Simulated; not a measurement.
# Li2NbO3: one candidate of a structure search, part 4 of 4

Aim: relax a trial structure of Li2NbO3 and see where it ends.

DFT PBE, scalar-relativistic, plane waves, PAW. The steps go on from the part before.

## (5) Changed: xc_grid 4

File input.yaml:

```yaml
crystal:
  lattice:
    - [1.4461830352, 0.8349541647, 8.7999886165]
    - [-1.4461830352, 0.8349541647, 8.7999886165]
    - [0.0, -1.6699083293, 8.7999886165]
  atoms:
    - { symbol: Li, position: [0.9328930307, 0.9328930307, 0.9328930307] }
    - { symbol: Li, position: [0.0671069693, 0.0671069693, 0.0671069693] }
    - { symbol: Nb, position: [0.5, 0.5, 0.5] }
    - { symbol: O, position: [0.2194014165, 0.2194014165, 0.2194014165] }
    - { symbol: O, position: [0.7805985835, 0.7805985835, 0.7805985835] }
    - { symbol: O, position: [0.0, 0.0, 0.0], spin: 0.98 }
basis:
  ecutwfc: 420
  xc_grid: 4
kpoints:
  mp_grid: { grid: [18, 18, 18] }
hamiltonian:
  xc: pbe
scf:
  occupations: { method: gaussian, width: 0.1 }
output:
  forces: true
  eigenvalues: true
  stress: true
magnetization:
  spin_polarized: true
```

The run is started by

```console
$ dft run input.yaml --threads 1 --pin off --max-ram 2560MiB --backend cpu --events-out ev --progress --plain --runs-dir out
```

Log:

```text
Warning: RAYON_NUM_THREADS=1 ignored (pool sized by the plan → 1); use --threads N
basis.fft_grid_basis auto: the FFT boxes are laid along the combinations [[1, 0, -1], [0, 1, -1], [0, 0, 1]] of the cell's own vectors, 2.892, 2.892 and 8.957 Å long. The dense box has 20×20×60 points. Along the cell's own vectors, as sized, it would have 60×60×60, 9.00 times as many. Of the 12 symmetry operations that the crystal satisfies within crystal.symmetry.tolerance (time reversal apart; of a slab, those that keep its plane) the dense box along the cell's own vectors carries 12, and the one as laid loses 8 of those. basis.fft_grid_basis: typed keeps the cell's own vectors: state it where this run's energies or levels are differenced outside the engine with another run's, or held beside a run that keeps those vectors.
Engine: dft, x86_64-unknown-linux-gnu
Pseudopotentials: kind: paw
Pseudopotential: Li, paw, valence charge 3, recommended cutoff 420 eV (normal), Li.paw
Pseudopotential: Nb, paw, valence charge 13, recommended cutoff 420 eV (normal), Nb.paw
Pseudopotential: O, paw, valence charge 6, recommended cutoff 420 eV (normal), O.paw
Functional definition: PBE
  parameter kappa = 0.804
  parameter beta = 0.06672455060314922
  exchange = pbe_x(kappa = kappa, mu = beta*pi^2/3)
  correlation = pbe_c(beta = beta)
Crystal: 6 atoms, lattice volume = 63.756 Å³
Basis set: ecut = 420 eV, 1247 PW (Γ), FFT grids on a1−a3, a2−a3, a3, exchange–correlation on 80×80×240 points (64 copies of the dense FFT grid, shifted against one another)
Bands: 25, of which v1, the nominal top of the filled ones, is band 19 counted from 1 (18 counted from 0)
Symmetry: 12 space group operations
Space group: R-3m (ITA 166), of the structure as read, at distance tolerance 4.0e-5 Å
Magnetic group: BNS 166.97 (UNI 1327), of the structure as read, at distance tolerance 4.0e-5 Å
k-points: 580 of 5832
Non-local potential: Li, projectors of the file, l = 0: 3, l = 1: 2, l = 2: 1
Non-local potential: Nb, projectors of the file, l = 0: 3, l = 1: 2, l = 2: 2, l = 3: 1
Non-local potential: O, projectors of the file, l = 0: 2, l = 1: 2, l = 2: 1
PAW form: soft (Blöchl's): semilocal exchange-correlation on the pseudo side does not see the compensation charge
PAW one-centre angular grid: Li, 110 points (default); XC on 64 Gauss nodes
PAW one-centre angular grid: Nb, 590 points (default); XC on 64 Gauss nodes
PAW one-centre angular grid: O, 110 points (default); XC on 64 Gauss nodes
Initial density: superposition of atomic densities (chi_scale 0.1, normalization cell, long waves 93 % of neutral atoms (reshape's long-wave potential 1.93 eV rms, cloud 2.30 Å wide))
Starting moments: Σ|m| = 0.98 μB on 1 of 6 sites
Initial wavefunctions: pseudopotential atomic-orbital guess
Functional: x = pbe(κ = 0.804, μ = 0.2195149727645171), c = pbe(β = 0.06672455060314922)
SCF iter   1: F=—  HF=-6666.762846 eV  |F-HF|=—  |Δ(HF+E_count)|=         —  Δρ=5.85e-2 (↑2.54e-2 ↓5.85e-2)  dr2=6.22e0  dr2_m=3.02e-1  M=1.274 μB ∫|m|=1.299 μB  β_m=0.30  ethr=3.10e-3  ⟨swp⟩=5.9  Hψ=139767  notcnv=0  defer=9
Mixer restart at iter 1: flushing history
preconditioner: auto → none  [metal: Δε(μ)=0.001 eV  Ē_g=11.119 eV  σ=0.100 eV  W_gap=0.01  n_scr=6 (ndim 8)  ℏωp=23.3 eV  f_vac=0.000  D(μ)=3.15/eV (n_scr^D=32)  sad-step TF]
SCF iter   2: F=—  HF=-6666.228721 eV  |F-HF|=—  |Δ(HF+E_count)|=   5.34e-1  Δρ=3.96e-2 (↑1.81e-2 ↓3.96e-2)  dr2=2.31e0  dr2_m=2.38e-1  M=1.299 μB ∫|m|=1.341 μB  β_m=0.52  ethr=3.10e-3  ⟨swp⟩=2.0  Hψ=50103  notcnv=0  defer=1702
SCF iter   3: F=—  HF=-6666.397703 eV  |F-HF|=—  |Δ(HF+E_count)|=   1.69e-1  Δρ=1.38e-2 (↑1.01e-2 ↓1.38e-2)  dr2=5.03e-1  dr2_m=5.74e-2  M=0.942 μB ∫|m|=1.023 μB  β_m=0.50  ethr=3.10e-3  ⟨swp⟩=2.0  Hψ=51364  notcnv=0  defer=1694
SCF iter   4: F=—  HF=-6666.508085 eV  |F-HF|=—  |Δ(HF+E_count)|=   1.10e-1  Δρ=7.78e-3 (↑5.81e-3 ↓7.78e-3)  dr2=3.37e-1  dr2_m=3.71e-3  M=1.122 μB ∫|m|=1.182 μB  β_m=0.41  ethr=1.36e-3  ⟨swp⟩=2.0  Hψ=43707  notcnv=0  defer=1875
SCF iter   5: F=—  HF=-6666.494196 eV  |F-HF|=—  |Δ(HF+E_count)|=   1.39e-2  Δρ=3.35e-3 (↑3.18e-3 ↓3.35e-3)  dr2=1.84e-2  dr2_m=2.37e-3  M=1.031 μB ∫|m|=1.101 μB  β_m=0.40  ethr=9.11e-4  ⟨swp⟩=2.0  Hψ=43061  notcnv=0  defer=1820
SCF iter   6: F=—  HF=-6666.506553 eV  |F-HF|=—  |Δ(HF+E_count)|=   1.24e-2  Δρ=3.07e-3 (↑1.79e-3 ↓3.07e-3)  dr2=1.76e-2  dr2_m=2.47e-3  M=1.011 μB ∫|m|=1.082 μB  β_m=0.43  ethr=4.99e-5  ⟨swp⟩=2.0  Hψ=37575  notcnv=0  defer=1820
SCF iter   7: F=—  HF=-6666.515261 eV  |F-HF|=—  |Δ(HF+E_count)|=   8.71e-3  Δρ=5.29e-4 (↑4.04e-4 ↓5.29e-4)  dr2=2.32e-4  dr2_m=3.82e-5  M=1.029 μB ∫|m|=1.095 μB  β_m=0.44  ethr=4.76e-5  ⟨swp⟩=2.0  Hψ=32686  notcnv=0  defer=1820
SCF iter   8: F=—  HF=-6666.515376 eV  |F-HF|=—  |Δ(HF+E_count)|=   1.15e-4  Δρ=1.88e-4 (↑1.88e-4 ↓1.27e-4)  dr2=5.87e-5  dr2_m=3.34e-6  M=1.029 μB ∫|m|=1.095 μB  β_m=0.50  ethr=6.28e-7  ⟨swp⟩=2.1  Hψ=46230  notcnv=0  defer=1810
SCF iter   9: F=—  HF=-6666.515556 eV  |F-HF|=—  |Δ(HF+E_count)|=   1.81e-4  Δρ=5.64e-5 (↑4.75e-5 ↓5.64e-5)  dr2=1.04e-5  dr2_m=5.22e-7  M=1.028 μB ∫|m|=1.094 μB  β_m=0.75  ethr=1.59e-7  ⟨swp⟩=2.5  Hψ=43527  notcnv=0  defer=1810
SCF iter  10: F=—  HF=-6666.515560 eV  |F-HF|=—  |Δ(HF+E_count)|=   3.23e-6  Δρ=1.46e-5 (↑4.20e-6 ↓1.46e-5)  dr2=4.12e-7  dr2_m=3.39e-8  M=1.028 μB ∫|m|=1.094 μB  β_m=0.80  ethr=2.82e-8  ⟨swp⟩=1.8  Hψ=31862  notcnv=0  defer=1810
SCF iter  11: F=—  HF=-6666.515560 eV  |F-HF|=—  |Δ(HF+E_count)|=   1.05e-8  Δρ=2.04e-6 (↑1.46e-6 ↓2.04e-6)  dr2=1.14e-8  dr2_m=1.08e-9  M=1.028 μB ∫|m|=1.094 μB  β_m=0.88  ethr=1.11e-9  ⟨swp⟩=1.6  Hψ=31131  notcnv=0  defer=1810
SCF iter  12: F=-6666.515560 eV  HF=-6666.515560 eV  |F-HF|=6.97e-9  |Δ(HF+E_count)|=   2.34e-9  Δρ=2.07e-6 (↑6.17e-7 ↓2.07e-6)  dr2=7.52e-9  dr2_m=3.72e-10  M=1.028 μB ∫|m|=1.094 μB  ethr=3.08e-11  ⟨swp⟩=7.3  Hψ=100141  notcnv=0
SCF 1 converged in 12 iterations: F = -6666.515560 eV  dr2 = 7.52e-9
SCF converged after 12 iterations
Magnetization: 1.0279 μB (19.0139 up, 17.9861 down)
Absolute magnetization: 1.0939 μB (∫|ρ↑−ρ↓|, with the PAW one-centre terms)
Spin contamination: 0.0363 ħ² per cell (⟨S²⟩ above its minimum at these occupations)
Per-site moments (μB) at R_I (Å): [(-0.0022840088910233564, 0.7307939503356711), (-0.002284008891023651, 0.7307939503356711), (-0.002653185720487019, 0.8968249390244523), (0.0009050312939302537, 0.8570403455667673), (0.0009050312939300934, 0.8570403455667682), (0.8562644682593613, 0.7307939503356711)]
Free energy (F): -6666.515560 eV
Harris-Foulkes:  -6666.515560 eV  (|F-HF|=6.97e-9)
Internal energy: -6666.508202 eV  (E = F + TS)
E sigma→0 (E₀):  -6666.511881 eV
Entropy (-TS):   -0.007357 eV (-1.226 meV/atom)
Fermi energy:    8.251375 eV
--- Per-component energies (eV) ---
  E_band       = -360.762848
  E_kinetic    = 963.472518
  E_local      = -3230.586698  (includes V_loc(G=0)·N_el)
  E_nonlocal   = 197.532149
  E_hartree    = 1235.609028
  E_xc         = -419.066072
  E_vxc        = -523.927977  (∫ρ·V_xc dr)
  E_paw        = -3588.546098  (= ΣΔE_a)
  E_vpaw       = -238.480049  (= ΣTr[D̂ρ^β])
  E_aug_tail   = 0.007337  (compensation charges beyond the density's cutoff)
  E_ewald      = -1824.930365
  E_smearing   = -0.007357  (= −TS)
  E_closure    = -0.000000  (closes the sum)
  Σ components = -6666.515560   (vs F -6666.515560, Δ=0.00e0)
--- Forces (eV/Å), atoms counted from 1 ---
  atom   1  Li     0.00000000     0.00000000     0.00378169
  atom   2  Li     0.00000000    -0.00000000    -0.00378169
  atom   3  Nb     0.00000000     0.00000000    -0.00000000
  atom   4  O      0.00000000     0.00000000     0.00944504
  atom   5  O      0.00000000    -0.00000000    -0.00944504
  atom   6  O      0.00000000     0.00000000     0.00000000
  max |Σ_I F_I| component: 1.73e-18 eV/Å
--- Stress (GPa, compression-positive) ---
        0.023089       0.000000       0.000000
        0.000000       0.023089       0.000000
        0.000000       0.000000       0.046992
  P = ⅓ Tr σ = 0.0311 GPa (0.311 kbar)
--- Band table (eV; the first three rows and the last of 1160) ---
  k-point 0 ↑: bands = ["-47.7459", "-36.2808", "-36.2791", "-23.9791", "-23.2133", "-23.2133", "-11.6951", "-10.7427", "-9.0200", "1.0273", "3.2603", "3.2603", "3.5369", "5.0404", "5.0404", "5.4892", "7.3337", "7.3337", "7.7004", "8.5943", "8.5943", "11.8222", "11.8222", "11.8290", "14.4181"]
  k-point 1 ↑: bands = ["-47.7400", "-36.2800", "-36.2783", "-23.9685", "-23.2588", "-23.2225", "-11.6569", "-10.7522", "-9.0019", "1.1003", "2.9548", "3.2817", "3.7937", "4.8513", "4.9864", "5.5133", "7.2287", "7.3184", "7.7435", "8.5218", "8.6682", "11.7186", "11.8535", "11.9915", "14.6088"]
  k-point 2 ↑: bands = ["-47.7230", "-36.2777", "-36.2761", "-23.9379", "-23.3881", "-23.2487", "-11.5488", "-10.7790", "-8.9495", "1.3044", "2.5566", "3.3337", "4.0501", "4.3512", "4.8484", "5.5783", "6.9578", "7.2750", "7.7825", "8.4030", "8.8802", "11.5366", "11.9429", "12.4225", "14.8262"]
  k-point 579 ↓: bands = ["-47.7487", "-36.2893", "-36.2875", "-23.9811", "-23.2166", "-23.2166", "-11.6944", "-10.7420", "-7.3769", "1.0141", "3.2587", "3.2587", "3.6092", "5.0407", "5.0407", "5.8845", "7.8101", "8.5899", "8.5899", "9.5926", "9.5926", "11.8224", "11.8224", "11.9749", "13.7880"]
```

Wall time 3.4 min (1 thread of AMD EPYC (Zen 3), shared host); peak memory 1.4 GiB.

| run | ending | energy change | pressure (GPa) | gap (eV) | abs. moment (μB) | force (eV/Å) | cycles | time |
| --- | --- | --- | --- | --- | --- | --- | --- | --- |
| step 4 | converged | 0 | 0.0 | 0.00 | 1.09 | 0.01 | - | 20 min |
| variant | converged | 0.0 meV/atom | 0.0 | 0.00 | 1.09 | 0.01 | 12 | 3.4 min |

Changing the numerical grids leaves the energy as it was (0.0 meV/atom).

## (6) Outcome

This closing draws on all 4 parts. Changes of volume or cell count from the first structure of part 1.

| quantity | value |
| --- | --- |
| symmetry at the end (tolerance 0.05 Å) | space group R-3m (No. 166) |
| conventional cell | a = 2.892 Å, b = 2.892 Å, c = 26.400 Å, α = 90.00°, β = 90.00°, γ = 120.00° |
| volume | 10.63 Å³/atom |
| energy over the elements (uncorrected; H, N, O, F and Cl as molecules) | -1.66 eV/atom |
| gap on the mesh | none (metal) |
| total moment | 1.03 μB/cell |

**Reading.** The space group R-3m (No. 166) is kept, and the volume per atom grows by 1.3 % from the first guess. A negative formation energy is needed for stability but isn't enough; other structures and compounds were not set against it here. No finished test with a distortion of lower symmetry is shown, so the end may be a saddle point. An odd count of electrons in a cell without spin polarisation forces a partly filled band, so those cells are metals by count; spin or a larger cell could change that. Other magnetic orders were not searched.
